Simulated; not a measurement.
# BF₄H₃O: geometry optimisation

The task: find the minimum of BF₄H₃O nearest to the start.

Program: an electronic-structure code. Level of theory: RKS PBE0-D4/def2-SVPD. These are calculated values, not measurements.

## Step 1: The system as given

9 atoms, charge 0, spin multiplicity 1.

Atoms are counted from 1 here; the program's logs count them from 0.

Bond lengths: O1–H3 0.985 Å, O1–H4 0.975 Å, H2–F9 1.063 Å, F5–B6 1.346 Å, B6–F7 1.360 Å, B6–F8 1.395 Å. Angles: H3–O1–H4 106.7°, F5–B6–F7 118.6°, F5–B6–F8 116.2°, F7–B6–F8 113.9°.

Geometry (Å):

```tsv
atom	x (Å)	y (Å)	z (Å)
O1	0.1597	0.0000	-1.7881
H2	-0.2407	0.7451	-0.7500
H3	0.0996	-0.8782	-1.3454
H4	1.0999	0.1396	-2.0064
F5	-1.0611	0.1106	2.3150
B6	-0.1869	-0.1191	1.3182
F7	1.1342	0.1097	1.5463
F8	-0.4374	-1.2391	0.5258
F9	-0.5673	1.1313	0.1847
```

## Step 2: Relaxation

input.yaml reads:

```yaml
crystal:
  periodic: [false, false, false]
  atoms:
    - { symbol: O, position_ang: [0.159702, 2.5e-05, -1.788117] }
    - { symbol: H, position_ang: [-0.240733, 0.745136, -0.750016] }
    - { symbol: H, position_ang: [0.099601, -0.878168, -1.345445] }
    - { symbol: H, position_ang: [1.09988, 0.139601, -2.006409] }
    - { symbol: F, position_ang: [-1.061053, 0.110587, 2.314987] }
    - { symbol: B, position_ang: [-0.186941, -0.119122, 1.318161] }
    - { symbol: F, position_ang: [1.134214, 0.109717, 1.54633] }
    - { symbol: F, position_ang: [-0.437393, -1.239063, 0.525831] }
    - { symbol: F, position_ang: [-0.567277, 1.131289, 0.184679] }
basis:
  gaussian: { orbitals: def2-SVPD }
hamiltonian:
  xc: pbe0
  dispersion: d4
output:
  forces: true
relax:
  f_tol: 0.003
  max_steps: 120
```

Launch:

```sh
$ dft run input.yaml --threads 1 --pin off --max-ram 2560MiB --backend cpu --events-out ev --progress --plain --runs-dir out
```

Standard output:

```text
Warning: RAYON_NUM_THREADS=1 ignored (pool sized by the plan → 1); use --threads N
The last accepted step is kept in <dir> (removed where the run ends without a failure and the disk answers)
Engine: dft, x86_64-unknown-linux-gnu
Functional definition: PBE0
  parameter a = 0.25
  parameter kappa = 0.804
  parameter beta = 0.06672455060314922
  exchange = (1 - a)*pbe_x(kappa = kappa, mu = beta*pi^2/3) + a*exact_x
  correlation = pbe_c(beta = beta)
1276 factors; their error is unknown
mean field evaluation 1: about -13616.6357 eV, gradient 6.2e1 eV
mean field evaluation 2: about -13612.1867 eV, gradient 8.2e1 eV
mean field evaluation 4: about -13622.3860 eV, gradient 2.4e0 eV
mean field evaluation 8: about -13622.4725 eV, gradient 5.4e-2 eV
mean field -13622.47253424 eV, -500.6166319899 hartree, gradient 5.8e-5 eV, S^2 0.000000; 0 other end points of the search recorded, 0 dependent functions left out
the calculation of the forces begins
reference -13622.47257253 eV, -500.6166333970 hartree; 26, 26 occupied and 133, 133 virtual orbitals, 1276 factors
relax step   1: F+E_penalty+E_count = -13622.56901435 eV  Δ(F+E_penalty+E_count) = +0.000e0 eV  max|allowed force component| = 6.650e-1 eV/Å  Δτ_max = 0.0000 Å  (25 SCF iters, accepted)
these checks for a lower state are left out or cut short: starts, cluster_reference, orbital_swaps, neighbouring_geometries, increment
1276 factors; their error is unknown
mean field evaluation 16: about -13622.4138 eV, gradient 2.5e0 eV
mean field -13622.50088627 eV, -500.6176739078 hartree, gradient 6.8e-6 eV, S^2 0.000000; 0 other end points of the search recorded, 0 dependent functions left out
the calculation of the forces begins
reference -13622.50092450 eV, -500.6176753125 hartree; 26, 26 occupied and 133, 133 virtual orbitals, 1276 factors
relax step   2: F+E_penalty+E_count = -13622.59783666 eV  Δ(F+E_penalty+E_count) = -2.882e-2 eV  max|allowed force component| = 2.511e-1 eV/Å  Δτ_max = 0.0240 Å  (30 SCF iters, accepted)
these checks for a lower state are left out or cut short: starts, cluster_reference, orbital_swaps, neighbouring_geometries, increment
1276 factors; their error is unknown
mean field -13622.50724774 eV, -500.6179076873 hartree, gradient 6.9e-6 eV, S^2 0.000000; 0 other end points of the search recorded, 0 dependent functions left out
the calculation of the forces begins
reference -13622.50728595 eV, -500.6179090917 hartree; 26, 26 occupied and 133, 133 virtual orbitals, 1276 factors
relax step   3: F+E_penalty+E_count = -13622.60435964 eV  Δ(F+E_penalty+E_count) = -6.523e-3 eV  max|allowed force component| = 8.148e-2 eV/Å  Δτ_max = 0.0148 Å  (30 SCF iters, accepted)
these checks for a lower state are left out or cut short: starts, cluster_reference, orbital_swaps, neighbouring_geometries, increment
1276 factors; their error is unknown
mean field evaluation 32: about -13622.5085 eV, gradient 1.8e-1 eV
mean field -13622.50854499 eV, -500.6179553606 hartree, gradient 6.9e-6 eV, S^2 0.000000; 0 other end points of the search recorded, 0 dependent functions left out
the calculation of the forces begins
reference -13622.50858324 eV, -500.6179567662 hartree; 26, 26 occupied and 133, 133 virtual orbitals, 1276 factors
relax step   4: F+E_penalty+E_count = -13622.60549229 eV  Δ(F+E_penalty+E_count) = -1.133e-3 eV  max|allowed force component| = 5.590e-2 eV/Å  Δτ_max = 0.0269 Å  (30 SCF iters, accepted)
these checks for a lower state are left out or cut short: starts, cluster_reference, orbital_swaps, neighbouring_geometries, increment
1276 factors; their error is unknown
mean field -13622.50871987 eV, -500.6179617873 hartree, gradient 6.9e-6 eV, S^2 0.000000; 0 other end points of the search recorded, 0 dependent functions left out
the calculation of the forces begins
reference -13622.50875814 eV, -500.6179631935 hartree; 26, 26 occupied and 133, 133 virtual orbitals, 1276 factors
relax step   5: F+E_penalty+E_count = -13622.60568082 eV  Δ(F+E_penalty+E_count) = -1.885e-4 eV  max|allowed force component| = 7.763e-2 eV/Å  Δτ_max = 0.0123 Å  (30 SCF iters, accepted)
these checks for a lower state are left out or cut short: starts, cluster_reference, orbital_swaps, neighbouring_geometries, increment
1276 factors; their error is unknown
mean field -13622.50903902 eV, -500.6179735157 hartree, gradient 6.9e-6 eV, S^2 0.000000; 0 other end points of the search recorded, 0 dependent functions left out
the calculation of the forces begins
reference -13622.50907729 eV, -500.6179749221 hartree; 26, 26 occupied and 133, 133 virtual orbitals, 1276 factors
relax step   6: F+E_penalty+E_count = -13622.60594776 eV  Δ(F+E_penalty+E_count) = -2.669e-4 eV  max|allowed force component| = 2.721e-2 eV/Å  Δτ_max = 0.0090 Å  (30 SCF iters, accepted)
these checks for a lower state are left out or cut short: starts, cluster_reference, orbital_swaps, neighbouring_geometries, increment
1276 factors; their error is unknown
mean field -13622.50909641 eV, -500.6179756248 hartree, gradient 6.9e-6 eV, S^2 0.000000; 0 other end points of the search recorded, 0 dependent functions left out
the calculation of the forces begins
reference -13622.50913468 eV, -500.6179770311 hartree; 26, 26 occupied and 133, 133 virtual orbitals, 1276 factors
relax step   7: F+E_penalty+E_count = -13622.60600774 eV  Δ(F+E_penalty+E_count) = -5.998e-5 eV  max|allowed force component| = 1.379e-2 eV/Å  Δτ_max = 0.0041 Å  (31 SCF iters, accepted)
these checks for a lower state are left out or cut short: starts, cluster_reference, orbital_swaps, neighbouring_geometries, increment
1276 factors; their error is unknown
mean field evaluation 64: about -13622.5091 eV, gradient 6.9e-6 eV
mean field -13622.50909675 eV, -500.6179756373 hartree, gradient 6.9e-6 eV, S^2 0.000000; 0 other end points of the search recorded, 0 dependent functions left out
the calculation of the forces begins
reference -13622.50913501 eV, -500.6179770433 hartree; 26, 26 occupied and 133, 133 virtual orbitals, 1276 factors
relax step   8: F+E_penalty+E_count = -13622.60605433 eV  Δ(F+E_penalty+E_count) = -4.658e-5 eV  max|allowed force component| = 7.818e-3 eV/Å  Δτ_max = 0.0057 Å  (31 SCF iters, accepted)
these checks for a lower state are left out or cut short: starts, cluster_reference, orbital_swaps, neighbouring_geometries, increment
1276 factors; their error is unknown
mean field -13622.50904633 eV, -500.6179737845 hartree, gradient 7.0e-6 eV, S^2 0.000000; 0 other end points of the search recorded, 0 dependent functions left out
the calculation of the forces begins
reference -13622.50908457 eV, -500.6179751895 hartree; 26, 26 occupied and 133, 133 virtual orbitals, 1276 factors
relax step   9: F+E_penalty+E_count = -13622.60614865 eV  Δ(F+E_penalty+E_count) = -9.433e-5 eV  max|allowed force component| = 1.230e-2 eV/Å  Δτ_max = 0.0214 Å  (30 SCF iters, accepted)
these checks for a lower state are left out or cut short: starts, cluster_reference, orbital_swaps, neighbouring_geometries, increment
1276 factors; their error is unknown
mean field -13622.50898651 eV, -500.6179715862 hartree, gradient 7.0e-6 eV, S^2 0.000000; 0 other end points of the search recorded, 0 dependent functions left out
the calculation of the forces begins
reference -13622.50902473 eV, -500.6179729904 hartree; 26, 26 occupied and 133, 133 virtual orbitals, 1276 factors
relax step  10: F+E_penalty+E_count = -13622.60620114 eV  Δ(F+E_penalty+E_count) = -5.249e-5 eV  max|allowed force component| = 1.355e-2 eV/Å  Δτ_max = 0.0168 Å  (30 SCF iters, accepted)
these checks for a lower state are left out or cut short: starts, cluster_reference, orbital_swaps, neighbouring_geometries, increment
1276 factors; their error is unknown
mean field -13622.50890735 eV, -500.6179686770 hartree, gradient 7.0e-6 eV, S^2 0.000000; 0 other end points of the search recorded, 0 dependent functions left out
the calculation of the forces begins
reference -13622.50894554 eV, -500.6179700802 hartree; 26, 26 occupied and 133, 133 virtual orbitals, 1276 factors
relax step  11: F+E_penalty+E_count = -13622.60625997 eV  Δ(F+E_penalty+E_count) = -5.883e-5 eV  max|allowed force component| = 1.046e-2 eV/Å  Δτ_max = 0.0206 Å  (30 SCF iters, accepted)
these checks for a lower state are left out or cut short: starts, cluster_reference, orbital_swaps, neighbouring_geometries, increment
1276 factors; their error is unknown
mean field -13622.50885510 eV, -500.6179667566 hartree, gradient 7.0e-6 eV, S^2 0.000000; 0 other end points of the search recorded, 0 dependent functions left out
the calculation of the forces begins
reference -13622.50889326 eV, -500.6179681592 hartree; 26, 26 occupied and 133, 133 virtual orbitals, 1276 factors
relax step  12: F+E_penalty+E_count = -13622.60628191 eV  Δ(F+E_penalty+E_count) = -2.194e-5 eV  max|allowed force component| = 8.449e-3 eV/Å  Δτ_max = 0.0127 Å  (30 SCF iters, accepted)
these checks for a lower state are left out or cut short: starts, cluster_reference, orbital_swaps, neighbouring_geometries, increment
1276 factors; their error is unknown
mean field evaluation 96: about -13622.5088 eV, gradient 4.8e-5 eV
mean field -13622.50884190 eV, -500.6179662716 hartree, gradient 7.0e-6 eV, S^2 0.000000; 0 other end points of the search recorded, 0 dependent functions left out
the calculation of the forces begins
reference -13622.50888006 eV, -500.6179676739 hartree; 26, 26 occupied and 133, 133 virtual orbitals, 1276 factors
relax step  13: F+E_penalty+E_count = -13622.60628882 eV  Δ(F+E_penalty+E_count) = -6.906e-6 eV  max|allowed force component| = 1.106e-2 eV/Å  Δτ_max = 0.0033 Å  (31 SCF iters, accepted)
these checks for a lower state are left out or cut short: starts, cluster_reference, orbital_swaps, neighbouring_geometries, increment
1276 factors; their error is unknown
mean field -13622.50885630 eV, -500.6179668009 hartree, gradient 2.6e-5 eV, S^2 0.000000; 0 other end points of the search recorded, 0 dependent functions left out
the calculation of the forces begins
reference -13622.50889446 eV, -500.6179682033 hartree; 26, 26 occupied and 133, 133 virtual orbitals, 1276 factors
relax step  14: F+E_penalty+E_count = -13622.60629545 eV  Δ(F+E_penalty+E_count) = -6.636e-6 eV  max|allowed force component| = 3.720e-3 eV/Å  Δτ_max = 0.0015 Å  (22 SCF iters, accepted)
these checks for a lower state are left out or cut short: starts, cluster_reference, orbital_swaps, neighbouring_geometries, increment
1276 factors; their error is unknown
mean field -13622.50885771 eV, -500.6179668528 hartree, gradient 3.7e-5 eV, S^2 0.000000; 0 other end points of the search recorded, 0 dependent functions left out
the calculation of the forces begins
reference -13622.50889587 eV, -500.6179682551 hartree; 26, 26 occupied and 133, 133 virtual orbitals, 1276 factors
relax step  15: F+E_penalty+E_count = -13622.60629671 eV  Δ(F+E_penalty+E_count) = -1.258e-6 eV  max|allowed force component| = 3.245e-3 eV/Å  Δτ_max = 0.0004 Å  (19 SCF iters, accepted)
these checks for a lower state are left out or cut short: starts, cluster_reference, orbital_swaps, neighbouring_geometries, increment
1276 factors; their error is unknown
mean field -13622.50884752 eV, -500.6179664783 hartree, gradient 2.6e-5 eV, S^2 0.000000; 0 other end points of the search recorded, 0 dependent functions left out
the calculation of the forces begins
reference -13622.50888568 eV, -500.6179678804 hartree; 26, 26 occupied and 133, 133 virtual orbitals, 1276 factors
relax step  16: F+E_penalty+E_count = -13622.60629974 eV  Δ(F+E_penalty+E_count) = -3.031e-6 eV  max|allowed force component| = 2.473e-3 eV/Å  Δτ_max = 0.0012 Å  (21 SCF iters, accepted)
1276 factors; their error is unknown
mean field evaluation 128: about -13622.5088 eV, gradient 8.1e-4 eV
mean field -13622.50884752 eV, -500.6179664783 hartree, gradient 2.6e-5 eV, S^2 0.000000; 1 other end points of the search recorded, 0 dependent functions left out
the calculation of the forces begins
reference -13622.50888568 eV, -500.6179678804 hartree; 26, 26 occupied and 133, 133 virtual orbitals, 1276 factors
Total energy: -13622.60633789 eV, -500.6215491834 hartree
Atom 0 at     0.198103     0.009562    -1.757582 Å, force    -0.001830    -0.001319     0.001286 eV/Å
Atom 1 at    -0.263440     0.727818    -0.723189 Å, force     0.002473     0.000322    -0.002271 eV/Å
Atom 2 at     0.125280    -0.885747    -1.386770 Å, force    -0.000288     0.000530    -0.000018 eV/Å
Atom 3 at     1.131029     0.163335    -1.946251 Å, force     0.001059     0.000833    -0.000307 eV/Å
Atom 4 at    -0.998746     0.145727     2.332592 Å, force     0.001663    -0.000615    -0.001943 eV/Å
Atom 5 at    -0.200599    -0.114481     1.296895 Å, force     0.001141     0.001581     0.001767 eV/Å
Atom 6 at     1.124517     0.096804     1.442911 Å, force    -0.002354    -0.000654     0.000064 eV/Å
Atom 7 at    -0.501243    -1.233011     0.556654 Å, force    -0.000257     0.000139     0.000031 eV/Å
Atom 8 at    -0.614900     1.089995     0.184741 Å, force    -0.001608    -0.000818     0.001392 eV/Å
Dipole moment:     0.402187    -0.068798    -0.992578 e Å
```

Run time: 6 min. Hardware: 1 thread of Intel Xeon at 2.50GHz (Skylake/Cascade Lake), shared host; peak memory 0.37 GiB.

Step by step:

```tsv
step	energy from step 1 (eV)	largest force component (eV/Å)
1	0.0000	0.6650
2	-0.0288	0.2511
3	-0.0353	0.0815
4	-0.0365	0.0559
5	-0.0367	0.0776
6	-0.0369	0.0272
7	-0.0370	0.0138
8	-0.0370	0.0078
9	-0.0371	0.0123
10	-0.0372	0.0135
11	-0.0372	0.0105
12	-0.0373	0.0084
13	-0.0373	0.0111
14	-0.0373	0.0037
15	-0.0373	0.0032
16	-0.0373	0.0025
```

Close pairs (by a distance rule), those that changed most:

```tsv
bond	before (Å)	after (Å)	change (Å)
H2–F9	1.063	1.039	-0.024
B6–F8	1.395	1.375	-0.020
O1–H3	0.985	0.972	-0.013
F5–B6	1.346	1.333	-0.012
O1–H4	0.975	0.964	-0.011
B6–F7	1.360	1.350	-0.010
```

## Step 3: Summary of results

```
             quantity      value
        energy gained  0.0373 eV
root mean square move    0.065 Å
        dipole moment     5.15 D
```

**Reading.** Bond lengths: O1–H3 0.972 Å, O1–H4 0.964 Å, H2–F9 1.039 Å, F5–B6 1.333 Å, B6–F7 1.350 Å, B6–F8 1.375 Å. Angles: H3–O1–H4 107.1°, F5–B6–F7 118.2°, F5–B6–F8 116.5°, F7–B6–F8 113.6°. No frequencies were computed here.
